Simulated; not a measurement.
# Te4Mo2 sheet: single point, part 2 of 2

Aim: for Te4Mo2 sheet, 2 runs in a chain (single point).

DFT LDA, spin-orbit coupling, plane waves, PAW, and further levels as typed in the inputs. The steps go on from the part before.

### 3 Single point: r2SCAN with spin-orbit coupling

input.yaml

```yaml
crystal:
  lattice:
    - [3.52, 0.0, 0.0]
    - [-1.76, 3.0484094213, 0.0]
    - [0.0, 0.0, 28.605]
  atoms:
    - { symbol: Te, position: [0.6666666667, 0.3333333333, 0.3146303094] }
    - { symbol: Mo, position: [0.3333333333, 0.6666666667, 0.3779059605] }
    - { symbol: Te, position: [0.6666666667, 0.3333333333, 0.4411816116] }
    - { symbol: Te, position: [0.3333333333, 0.6666666667, 0.5588183884] }
    - { symbol: Mo, position: [0.6666666667, 0.3333333333, 0.6220940395] }
    - { symbol: Te, position: [0.3333333333, 0.6666666667, 0.6853696906] }
  periodic: [true, true, false]
scf:
  occupations: { method: gaussian, width: 0.01 }
  n_extra_bands: 8
output:
  eigenvalues: true
  eigenstates:
    kpoints: [[0.333333, 0.333333, 0.0], [0.0, 0.0, 0.0]]
    top_band: c4
    e_range: [-2, 2]
kpoints:
  mp_grid: { grid: [12, 12, 1] }
hamiltonian:
  xc: r2scan
  pseudopotentials: { kind: paw_fr }
magnetization:
  noncollinear: true
  spin_orbit: true
```

Launch:

```console
$ dft run input.yaml --threads 4 --pin off --max-ram 12288MiB --backend cpu --events-out ev --progress --plain --runs-dir out
```

Standard output:

```text
Warning: crystal.periodic: the lattice vector that does not repeat stood 0.000° off the slab's normal, 28.605 Å along it as the deck builds it. The run solves the slab on a vector along the normal, 45.010 Å long, with every atom where it was (on the deck's vector they left 18.00 Å outside them, and the widest stretch free of ions among them is 3.37 Å). A fractional position that the run reports is one of the run's cell, which starts as this one, and not of the deck's: it goes into a deck with that cell's vectors. The slab on that cell runs as it stands in a deck that lists each atom with its symbol and moment, types crystal.periodic and leaves out crystal.checkpoint, crystal.saddle_side, crystal.structure_sha256, crystal.space_group, crystal.setting, crystal.reduce_to_primitive, crystal.supercell, crystal.defects and each atom's wyckoff. Where those keys changed the vectors of the plane, lay the indices of each lattice_plane and lattice_line anew on these rows. Along the normal they count this vector already. An outside_sphere can name other atoms there (type this run's as sites). In the order of the run's atom list the slab is: crystal.lattice: [[3.52, 0.0, 0.0], [-1.76, 3.0484094213, 0.0], [0.0, -0.0, 45.009999998452]]; position: [0.6666666666999999, 0.33333333330000003, 0.19995556544537949]; position: [0.3333333333, 0.6666666667, 0.24016885137690033]; position: [0.6666666666999999, 0.33333333330000003, 0.2803821373084211]; position: [0.3333333333, 0.6666666667, 0.3551433015048159]; position: [0.6666666666999999, 0.33333333330000003, 0.3953565874363366]; position: [0.3333333333, 0.6666666667, 0.43556987336785746];
Warning: RAYON_NUM_THREADS=4 ignored (pool sized by the plan → 4); use --threads N
crystal.periodic: the lattice vector that does not repeat stood 0.000° off the slab's normal, 28.605 Å along it as the deck builds it. The run solves the slab on a vector along the normal, 45.010 Å long, with every atom where it was (on the deck's vector they left 18.00 Å outside them, and the widest stretch free of ions among them is 3.37 Å). A fractional position that the run reports is one of the run's cell, which starts as this one, and not of the deck's: it goes into a deck with that cell's vectors. The slab on that cell runs as it stands in a deck that lists each atom with its symbol and moment, types crystal.periodic and leaves out crystal.checkpoint, crystal.saddle_side, crystal.structure_sha256, crystal.space_group, crystal.setting, crystal.reduce_to_primitive, crystal.supercell, crystal.defects and each atom's wyckoff. Where those keys changed the vectors of the plane, lay the indices of each lattice_plane and lattice_line anew on these rows. Along the normal they count this vector already. An outside_sphere can name other atoms there (type this run's as sites). In the order of the run's atom list the slab is: crystal.lattice: [[3.52, 0.0, 0.0], [-1.76, 3.0484094213, 0.0], [0.0, -0.0, 45.009999998452]]; position: [0.6666666666999999, 0.33333333330000003, 0.19995556544537949]; position: [0.3333333333, 0.6666666667, 0.24016885137690033]; position: [0.6666666666999999, 0.33333333330000003, 0.2803821373084211]; position: [0.3333333333, 0.6666666667, 0.3551433015048159]; position: [0.6666666666999999, 0.33333333330000003, 0.3953565874363366]; position: [0.3333333333, 0.6666666667, 0.43556987336785746];
scf.n_extra_bands = 8 over 92 filled bands (N_el = 92.0): the run solves 100 bands
Engine: dft, x86_64-unknown-linux-gnu
Pseudopotentials: kind: paw_fr
Pseudopotential: Te, paw_fr, valence charge 16, recommended cutoff 500 eV (meta_gga), Te.paw#standard-fr
Pseudopotential: Mo, paw_fr, valence charge 14, recommended cutoff 500 eV (meta_gga), Mo.paw#standard-fr
Functional definition: r2SCAN
  parameter k0 = 0.174
  parameter k1 = 0.065
  parameter a1 = 4.9479
  exchange = r2scan_x(k0 = k0, k1 = k1, a1 = a1)
  correlation = r2scan_c
non-collinear run that drives no moment, with spin-orbit: no starting moment large enough to seed its density (crystal.atoms[].spin), no starting occupations that ask for one, no magnetisation constraint and no magnetic field, so the semilocal B_xc is pinned to zero
Crystal: 6 atoms, lattice volume = 482.975 Å³
Basis set: ecut = 500 eV, 12225 PW (Γ), exchange–correlation on 108×108×1440 points (64 copies of the dense FFT grid, shifted against one another)
Bands: 100, of which v1, the nominal top of the filled ones, is band 92 counted from 1 (91 counted from 0)
Symmetry: 12 space group operations + 12 with time reversal
Magnetic group: BNS 164.86 (UNI 1316), of the structure as read, at distance tolerance 7.8e-5 Å
k-points: 19 of 144
Projection manifold: j_resolved (fully-relativistic pseudo-atomic orbitals)
Non-local potential: Te, projectors of the file, l = 0: 2, l = 1: 4, l = 2: 4, l = 3: 4
Non-local potential: Mo, projectors of the file, l = 0: 3, l = 1: 4, l = 2: 4, l = 3: 2
PAW form: soft (Blöchl's): semilocal exchange-correlation on the pseudo side does not see the compensation charge
PAW frozen core: Te, regenerated for the run's functional (the file was generated under x = pbe(κ = 0.804, μ = 0.2195149727645171), c = pbe(β = 0.06672455060314922))
PAW frozen core: Mo, regenerated for the run's functional (the file was generated under x = pbe(κ = 0.804, μ = 0.2195149727645171), c = pbe(β = 0.06672455060314922))
PAW one-centre angular grid: Te, 590 points (default); XC on 224 Gauss nodes
PAW one-centre angular grid: Mo, 590 points (default); XC on 224 Gauss nodes
Initial density: superposition of atomic densities (neutral atoms: chi_scale 0, normalization atom)
Initial wavefunctions: pseudopotential atomic-orbital guess
Functional: x = r2scan, c = r2scan; τ floored in thin density (d = 2e-4 eV/Å³)
SCF iter   1: F=—  HF=-37860.094640 eV  |F-HF|=—  |Δ(HF+E_count)|=         —  Δρ=2.87e-2  dr2=5.53e0  dr2_τ=6.42e-2  dr2_m=0.00e0 (ungated)  ethr=3.10e-3  |M|=0.00e0 ∫|m|=0.00e0 μB  |m|>n=0.0e0 m-floor=0.0e0 τ_xc=0.0e0  β_m=0.30  ⟨swp⟩=10.6  Hψ=6504  notcnv=0
preconditioner: auto → Resta (q_TF=auto, 2.070 Å⁻¹)  ε∞=3.2  [insulator: Δε(μ)=1.071 eV  Ē_g=6.846 eV  σ=0.010 eV  W_gap=1.00  n_scr=46 (ndim 8)  ℏωp=10.1 eV  f_vac=0.674  D(μ)=0.00/eV (n_scr^D=0)  ε∞_Penn≈3.2  vacuum switching on, ρ_ref=3.4e-3 e/Å³]
spin=Noncollinear: Resta preconditioning applied to the charge; magnetization (m_x, m_y, m_z) channels mix plain (no charge-response kernel on spin).
SCF iter   2: F=—  HF=-37859.295528 eV  |F-HF|=—  |Δ(HF+E_count)|=   7.99e-1  Δρ=1.26e-2  dr2=1.52e0  dr2_τ=4.21e-2  dr2_m=0.00e0 (ungated)  ethr=3.10e-3  |M|=0.00e0 ∫|m|=0.00e0 μB  |m|>n=0.0e0 m-floor=0.0e0 τ_xc=0.0e0  β_m=0.35  ⟨swp⟩=3.6  Hψ=1880  notcnv=0  defer=60
SCF iter   3: F=—  HF=-37859.149313 eV  |F-HF|=—  |Δ(HF+E_count)|=   1.46e-1  Δρ=9.08e-3  dr2=4.67e-1  dr2_τ=2.53e-3  dr2_m=0.00e0 (ungated)  ethr=1.65e-3  |M|=0.00e0 ∫|m|=0.00e0 μB  |m|>n=0.0e0 m-floor=0.0e0 τ_xc=0.0e0  β_m=0.57  ⟨swp⟩=3.2  Hψ=1608  notcnv=0  defer=60
SCF iter   4: F=—  HF=-37859.131104 eV  |F-HF|=—  |Δ(HF+E_count)|=   1.82e-2  Δρ=2.15e-3  dr2=2.93e-2  dr2_τ=3.78e-4  dr2_m=0.00e0 (ungated)  ethr=5.07e-4  |M|=0.00e0 ∫|m|=0.00e0 μB  |m|>n=0.0e0 m-floor=0.0e0 τ_xc=0.0e0  β_m=0.71  ⟨swp⟩=3.7  Hψ=2133  notcnv=0  defer=60
SCF iter   5: F=—  HF=-37859.136377 eV  |F-HF|=—  |Δ(HF+E_count)|=   5.27e-3  Δρ=6.53e-4  dr2=1.17e-2  dr2_τ=4.35e-5  dr2_m=0.00e0 (ungated)  ethr=3.19e-5  |M|=0.00e0 ∫|m|=0.00e0 μB  |m|>n=0.0e0 m-floor=0.0e0 τ_xc=0.0e0  β_m=0.66  ⟨swp⟩=5.0  Hψ=1841  notcnv=0  defer=56
SCF iter   6: F=—  HF=-37859.136083 eV  |F-HF|=—  |Δ(HF+E_count)|=   2.94e-4  Δρ=3.14e-4  dr2=3.49e-3  dr2_τ=6.86e-6  dr2_m=0.00e0 (ungated)  ethr=1.27e-5  |M|=0.00e0 ∫|m|=0.00e0 μB  |m|>n=0.0e0 m-floor=0.0e0 τ_xc=0.0e0  β_m=0.63  ⟨swp⟩=4.2  Hψ=1592  notcnv=0  defer=56
SCF iter   7: F=—  HF=-37859.136178 eV  |F-HF|=—  |Δ(HF+E_count)|=   9.46e-5  Δρ=1.02e-4  dr2=9.70e-5  dr2_τ=1.48e-6  dr2_m=0.00e0 (ungated)  ethr=3.79e-6  |M|=0.00e0 ∫|m|=0.00e0 μB  |m|>n=0.0e0 m-floor=0.0e0 τ_xc=0.0e0  β_m=0.74  ⟨swp⟩=3.2  Hψ=1569  notcnv=0  defer=56
SCF iter   8: F=—  HF=-37859.136349 eV  |F-HF|=—  |Δ(HF+E_count)|=   1.71e-4  Δρ=3.77e-5  dr2=7.20e-5  dr2_τ=9.86e-8  dr2_m=0.00e0 (ungated)  ethr=1.05e-7  |M|=0.00e0 ∫|m|=0.00e0 μB  |m|>n=0.0e0 m-floor=0.0e0 τ_xc=0.0e0  β_m=0.82  ⟨swp⟩=4.1  Hψ=2019  notcnv=0  defer=56
SCF iter   9: F=—  HF=-37859.136372 eV  |F-HF|=—  |Δ(HF+E_count)|=   2.30e-5  Δρ=9.26e-6  dr2=2.36e-6  dr2_τ=9.90e-9  dr2_m=0.00e0 (ungated)  ethr=7.83e-8  |M|=0.00e0 ∫|m|=0.00e0 μB  |m|>n=0.0e0 m-floor=0.0e0 τ_xc=0.0e0  β_m=0.91  ⟨swp⟩=2.8  Hψ=1353  notcnv=0  defer=56
SCF iter  10: F=—  HF=-37859.136373 eV  |F-HF|=—  |Δ(HF+E_count)|=   1.73e-6  Δρ=2.30e-6  dr2=1.24e-7  dr2_τ=7.41e-10  dr2_m=0.00e0 (ungated)  ethr=2.56e-9  |M|=0.00e0 ∫|m|=0.00e0 μB  |m|>n=0.0e0 m-floor=0.0e0 τ_xc=0.0e0  β_m=0.92  ⟨swp⟩=3.7  Hψ=2074  notcnv=0  defer=56
SCF iter  11: F=-37859.136374 eV  HF=-37859.136374 eV  |F-HF|=7.28e-10  |Δ(HF+E_count)|=   5.49e-8  Δρ=8.70e-7  dr2=8.24e-9  dr2_τ=5.59e-11  dr2_m=0.00e0 (ungated)  ethr=1.09e-10  |M|=0.00e0 ∫|m|=0.00e0 μB  |m|>n=0.0e0 m-floor=0.0e0 τ_xc=0.0e0  ⟨swp⟩=14.2  Hψ=4236  notcnv=0
SCF 1 converged in 11 iterations: F = -37859.136374 eV  dr2 = 8.24e-9
NSCF: frozen V_eff on 2 k-points
SCF converged after 11 iterations
Magnetization: |M| = 0.0000 μB,  M = (+0.0000, +0.0000, +0.0000) μB
Absolute magnetization: 0.0000 μB (∫|m|)
  site 0: m = (+0.0000, +0.0000, +0.0000) μB, |m| = 0.0000 μB  (R = 1.12 Å)
  site 1: m = (+0.0000, +0.0000, +0.0000) μB, |m| = 0.0000 μB  (R = 1.12 Å)
  site 2: m = (+0.0000, +0.0000, +0.0000) μB, |m| = 0.0000 μB  (R = 1.12 Å)
  site 3: m = (+0.0000, +0.0000, +0.0000) μB, |m| = 0.0000 μB  (R = 1.12 Å)
  site 4: m = (+0.0000, +0.0000, +0.0000) μB, |m| = 0.0000 μB  (R = 1.12 Å)
  site 5: m = (+0.0000, +0.0000, +0.0000) μB, |m| = 0.0000 μB  (R = 1.12 Å)
Free energy (F): -37859.136374 eV
Harris-Foulkes:  -37859.136374 eV  (|F-HF|=7.28e-10)
Internal energy: -37859.136374 eV  (E = F + TS)
E sigma→0 (E₀):  -37859.136374 eV
Fermi energy:    -4.327069 eV
--- Per-component energies (eV) ---
  E_band       = -2800.238908
  E_kinetic    = 1606.702042
  E_local      = -494745.199421  (includes V_loc(G=0)·N_el)
  E_nonlocal   = -952.377610
  E_hartree    = 247024.252143
  E_xc         = -819.224030
  E_vxc        = -960.892559  (∫ρ·V_xc dr)
  E_paw        = -25126.095710  (= ΣΔE_a)
  E_vpaw       = -1858.297247  (= ΣTr[D̂ρ^β])
  E_aug_tail   = -0.000148  (compensation charges beyond the density's cutoff)
  E_vtau       = 61.308522  (kinetic-family band-sum trace: ∫τ·v_τ [+ j·A + Jᵃ·Aᵃ] dr)
  E_ewald      = 235152.058490
  E_core_change = 0.747870  (= ΣΔE_core)
  E_smearing   = -0.000000  (= −TS)
  E_closure    = 0.000000  (closes the sum)
  Σ components = -37859.136374   (vs F -37859.136374, Δ=0.00e0)
--- Band table (eV; the first three rows and the last of 19) ---
  k-point 0: bands = ["-67.6063", "-67.6063", "-67.6063", "-67.6063", "-43.2474", "-43.2474", "-43.2473", "-43.2473", "-43.2401", "-43.2401", "-43.2401", "-43.2401", "-43.1977", "-43.1977", "-43.1966", "-43.1966", "-43.1778", "-43.1778", "-43.1775", "-43.1775", "-42.6552", "-42.6552", "-42.6552", "-42.6552", "-41.7925", "-41.7925", "-41.7924", "-41.7924", "-41.7820", "-41.7820", "-41.7820", "-41.7820", "-41.7548", "-41.7548", "-41.7538", "-41.7538", "-41.7347", "-41.7347", "-41.7344", "-41.7344", "-41.7166", "-41.7166", "-41.7151", "-41.7151", "-41.6991", "-41.6991", "-41.6989", "-41.6989", "-40.2233", "-40.2233", "-40.2233", "-40.2233", "-40.1205", "-40.1205", "-40.1205", "-40.1205", "-18.3086", "-18.3086", "-18.1279", "-18.1279", "-17.3240", "-17.3240", "-17.0605", "-17.0605", "-10.6852", "-10.6852", "-9.9865", "-9.9865", "-7.5978", "-7.5978", "-6.8624", "-6.8624", "-6.7268", "-6.7268", "-6.7095", "-6.7095", "-6.7021", "-6.7021", "-6.2746", "-6.2746", "-6.1206", "-6.1206", "-6.0580", "-6.0580", "-5.8062", "-5.8062", "-5.7884", "-5.7884", "-5.6128", "-5.6128", "-4.9103", "-4.9103", "-2.1106", "-2.1106", "-2.0307", "-2.0307", "-1.7856", "-1.7856", "-1.6520", "-1.6520"]
  k-point 1: bands = ["-67.6056", "-67.6056", "-67.6056", "-67.6056", "-43.2470", "-43.2470", "-43.2468", "-43.2468", "-43.2400", "-43.2400", "-43.2400", "-43.2400", "-43.1972", "-43.1972", "-43.1958", "-43.1958", "-43.1784", "-43.1784", "-43.1775", "-43.1775", "-42.6596", "-42.6596", "-42.6594", "-42.6594", "-41.7939", "-41.7939", "-41.7914", "-41.7914", "-41.7827", "-41.7827", "-41.7804", "-41.7804", "-41.7537", "-41.7537", "-41.7528", "-41.7528", "-41.7343", "-41.7343", "-41.7339", "-41.7339", "-41.7171", "-41.7171", "-41.7127", "-41.7127", "-41.7004", "-41.7004", "-41.6964", "-41.6964", "-40.2225", "-40.2225", "-40.2225", "-40.2225", "-40.1271", "-40.1271", "-40.1271", "-40.1271", "-18.2055", "-18.2055", "-18.0254", "-18.0254", "-17.2494", "-17.2494", "-16.9909", "-16.9909", "-10.5762", "-10.5762", "-9.8807", "-9.8807", "-7.6831", "-7.6831", "-7.0331", "-7.0331", "-6.9399", "-6.9399", "-6.7329", "-6.7329", "-6.6421", "-6.6421", "-6.5486", "-6.5486", "-6.1689", "-6.1689", "-6.1206", "-6.1206", "-5.8607", "-5.8607", "-5.7607", "-5.7607", "-5.5784", "-5.5784", "-4.9524", "-4.9524", "-2.2802", "-2.2802", "-2.2195", "-2.2195", "-2.1140", "-2.1140", "-2.0328", "-2.0328"]
  k-point 2: bands = ["-67.6037", "-67.6037", "-67.6037", "-67.6037", "-43.2458", "-43.2458", "-43.2456", "-43.2456", "-43.2395", "-43.2395", "-43.2394", "-43.2394", "-43.1957", "-43.1957", "-43.1939", "-43.1939", "-43.1794", "-43.1794", "-43.1777", "-43.1777", "-42.6714", "-42.6714", "-42.6711", "-42.6711", "-41.7945", "-41.7945", "-41.7910", "-41.7910", "-41.7818", "-41.7818", "-41.7785", "-41.7785", "-41.7518", "-41.7518", "-41.7510", "-41.7510", "-41.7330", "-41.7330", "-41.7322", "-41.7322", "-41.7169", "-41.7169", "-41.7080", "-41.7080", "-41.7004", "-41.7004", "-41.6926", "-41.6926", "-40.2214", "-40.2214", "-40.2214", "-40.2214", "-40.1439", "-40.1439", "-40.1439", "-40.1439", "-17.9052", "-17.9052", "-17.7275", "-17.7275", "-17.0322", "-17.0322", "-16.7893", "-16.7893", "-10.2741", "-10.2741", "-9.5945", "-9.5945", "-7.9395", "-7.9395", "-7.6047", "-7.6047", "-7.5222", "-7.5222", "-7.2179", "-7.2179", "-6.4849", "-6.4849", "-6.4583", "-6.4583", "-6.4180", "-6.4180", "-6.3956", "-6.3956", "-6.0451", "-6.0451", "-5.7969", "-5.7969", "-5.6191", "-5.6191", "-5.2444", "-5.2444", "-2.8955", "-2.8955", "-2.7922", "-2.7922", "-2.6218", "-2.6218", "-2.4919", "-2.4919"]
  k-point 18: bands = ["-67.5947", "-67.5947", "-67.5947", "-67.5947", "-43.2503", "-43.2503", "-43.2408", "-43.2408", "-43.2313", "-43.2313", "-43.2307", "-43.2307", "-43.1963", "-43.1963", "-43.1900", "-43.1900", "-43.1761", "-43.1761", "-43.1730", "-43.1730", "-42.7307", "-42.7307", "-42.7243", "-42.7243", "-41.7814", "-41.7814", "-41.7806", "-41.7806", "-41.7767", "-41.7767", "-41.7757", "-41.7757", "-41.7645", "-41.7645", "-41.7391", "-41.7391", "-41.7374", "-41.7374", "-41.7200", "-41.7200", "-41.7067", "-41.7067", "-41.7028", "-41.7028", "-41.6852", "-41.6852", "-41.6801", "-41.6801", "-40.2537", "-40.2537", "-40.2149", "-40.2149", "-40.2090", "-40.2090", "-40.1968", "-40.1968", "-15.7279", "-15.7279", "-15.6912", "-15.6912", "-15.4940", "-15.4940", "-15.4905", "-15.4905", "-9.9862", "-9.9862", "-9.8858", "-9.8858", "-9.6381", "-9.6381", "-9.5310", "-9.5310", "-9.2129", "-9.2129", "-8.8679", "-8.8679", "-8.6725", "-8.6725", "-8.3012", "-8.3012", "-7.9390", "-7.9390", "-7.8407", "-7.8407", "-6.9287", "-6.9287", "-6.8792", "-6.8792", "-5.1106", "-5.1106", "-4.8626", "-4.8626", "-3.7680", "-3.7680", "-3.7323", "-3.7323", "-3.2875", "-3.2875", "-2.7751", "-2.7751"]
  the weakly bound empty levels are not read free of the cell's end (spinor_tau)
```

Run time: 75 s. Hardware: 4 threads of Intel Xeon 6975P-C (Granite Rapids), shared host; peak memory 5.3 GiB.

### 4 The runs side by side

What follows sums up all 2 parts.

```
step                            level  energy (eV)  gap on the mesh (eV)  time
   2     LDA with spin-orbit coupling   -37008.699                  0.96  49 s
   3  r2SCAN with spin-orbit coupling   -37859.136                  1.07  75 s
```

Totals of different systems or levels have different zeros; only balanced differences at one level mean anything.

What this shows: The rows set the runs side by side; convergence of the settings was not tested in this session.

These are semilocal Kohn-Sham gaps, which aren't the measured quantity. Such gaps usually fall short of the measured ones.
